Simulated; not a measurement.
A trace of molecular dynamics of a periodic cell of 21 atoms, Li$_{9}$Ta$_{2}$O$_{10}$ (host Li5TaO5, host structure C2/m, one Li atom removed).

All numbers below come from DFT PBE, scalar-relativistic, plane waves, PAW. Settings: accuracy low, cutoff 420 eV, k mesh 1x3x2, fermi-dirac smearing 0.05 eV, no spin polarisation.

```
ensemble        : NPT, Langevin
set temperature : 500 K
friction        : 0.02 /fs
pressure        : 1 GPa
seed            : 19732
```

| time (fs) | T (K) | potential energy less start (eV) | conserved less start (meV/atom) | P (GPa) | volume (Å³) |
| --- | --- | --- | --- | --- | --- |
| 0.0 | 476 | 0.000 | 0.00 | -0.5 | 218.4 |
| 5.0 | 490 | 0.061 | -0.02 | 1.0 | 218.3 |
| 10.0 | 417 | 0.365 | 0.01 | 3.4 | 217.4 |
| 15.0 | 368 | 0.689 | 0.04 | 5.9 | 216.0 |
| 20.0 | 292 | 0.751 | 0.03 | 6.1 | 216.2 |
| 25.0 | 335 | 0.766 | 0.02 | 5.0 | 217.3 |
| 30.0 | 384 | 0.786 | 0.00 | 2.6 | 219.9 |
| 35.0 | 378 | 0.833 | 0.03 | -0.1 | 222.7 |
| 40.0 | 502 | 0.838 | 0.02 | -1.3 | 224.1 |
| 45.0 | 575 | 0.759 | 0.01 | -1.3 | 224.3 |
| 50.0 | 611 | 0.781 | -0.01 | 0.1 | 223.1 |
| 55.0 | 613 | 0.920 | -0.02 | 1.7 | 221.9 |
| 60.0 | 497 | 1.177 | 0.01 | 2.8 | 221.2 |
| 65.0 | 359 | 1.324 | 0.05 | 2.6 | 221.2 |
| 70.0 | 390 | 1.232 | 0.03 | 1.5 | 222.2 |
| 75.0 | 536 | 1.076 | 0.01 | 0.3 | 223.5 |
| 80.0 | 560 | 0.960 | 0.01 | -0.3 | 224.9 |
| 85.0 | 691 | 0.925 | 0.00 | -0.3 | 226.4 |
| 90.0 | 663 | 0.967 | 0.00 | 0.0 | 227.1 |
| 95.0 | 627 | 1.018 | 0.02 | 0.2 | 227.7 |
| 100.0 | 658 | 0.984 | 0.01 | -0.1 | 228.3 |
| 105.0 | 620 | 1.008 | 0.01 | -0.2 | 228.2 |
| 110.0 | 576 | 1.081 | 0.01 | 0.1 | 227.8 |
| 115.0 | 504 | 1.174 | 0.02 | 0.4 | 227.6 |
| 120.0 | 465 | 1.285 | 0.02 | 0.1 | 227.5 |
| 125.0 | 484 | 1.284 | 0.03 | -0.3 | 227.3 |
| 130.0 | 466 | 1.116 | 0.02 | -0.8 | 226.6 |

Q: Can this run be trusted? Judge the integration.

A: The conserved energy stayed within 0.05 meV per atom of its start (net change 0.018 meV per atom), so the integration is sound. A run of 0.13 ps of so small a system gives no equilibrium averages. Limits of this set-up: coarse k mesh, odd electron count without spin, low accuracy level. The cell's volume went from 218 to 227 Å³. The time step was 1 fs.

Time of the run: 15 min on 1 thread of Arm Neoverse V1, with other jobs on the host, peak memory 0.49 GiB.
